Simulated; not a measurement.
# PbSe2: the cost of one run

Program: an electronic-structure code. Level of theory: reference: DFT, r2SCAN, plane waves, PAW. These are calculated values, not measurements.

2 further runs of the same task are left out: 1 for a known fault of the program, 1 that didn't finish. Runs told in other sessions of the task aren't counted.

**1. The system as given**

It takes space group R3m (No. 160, trigonal). The conventional cell has a = 4.006 Å, b = 4.006 Å, c = 17.013 Å, α = 90.00°, β = 90.00°, γ = 120.00°. Pb (site symmetry 3m) is surrounded by 6 Se at 2.91 to 2.95 Å. Around Se (site symmetry 3m) lie 3 Pb at 2.95 Å. Around Se (site symmetry 3m) lie 3 Pb at 2.91 Å.

Structure file:

```cif
data_structure
_symmetry_space_group_name_H-M 'R3m:H'
_symmetry_Int_Tables_number 160
_cell_length_a 4.0063
_cell_length_b 4.0063
_cell_length_c 17.0130
_cell_angle_alpha 90.000
_cell_angle_beta 90.000
_cell_angle_gamma 120.000
_cell_volume 236.49
loop_
_atom_site_label
_atom_site_type_symbol
_atom_site_symmetry_multiplicity
_atom_site_Wyckoff_symbol
_atom_site_fract_x
_atom_site_fract_y
_atom_site_fract_z
_atom_site_occupancy
Pb1 Pb 3 a 0.00000 0.00000 0.00128 1
Se1 Se 3 a 0.33333 0.66667 0.22686 1
Se2 Se 3 a 0.66667 0.33333 0.10519 1
```

**2. The reference run**

File input.yaml:

```yaml
crystal:
  lattice:
    - [2.0031690748, 1.1565302045, 5.6709847833]
    - [-2.0031690748, 1.1565302045, 5.6709847833]
    - [0.0, -2.3130604091, 5.6709847833]
  atoms:
    - { symbol: Pb, position: [-0.0012838219, -0.0012838219, -0.0012838219] }
    - { symbol: Se, position: [0.4398041777, 0.4398041777, 0.4398041777] }
    - { symbol: Se, position: [0.228146311, 0.228146311, 0.228146311] }
kpoints:
  mp_grid: { grid: [6, 6, 6] }
hamiltonian:
  xc: r2scan
scf:
  occupations: { method: fermi_dirac, width: 0.02 }
  n_extra_bands: 4
output:
  forces: true
  stress: true
  eigenvalues: true
```

Started as:

```sh
dft run input.yaml --threads 4 --pin off --max-ram 3686MiB --backend cpu --events-out ev --progress --plain --runs-dir out
```

**Question.** How long does this run take on 4 threads of Arm Neoverse N1, shared host, and how much memory does it need?

About 10 s, with a peak of 0.52 GiB.
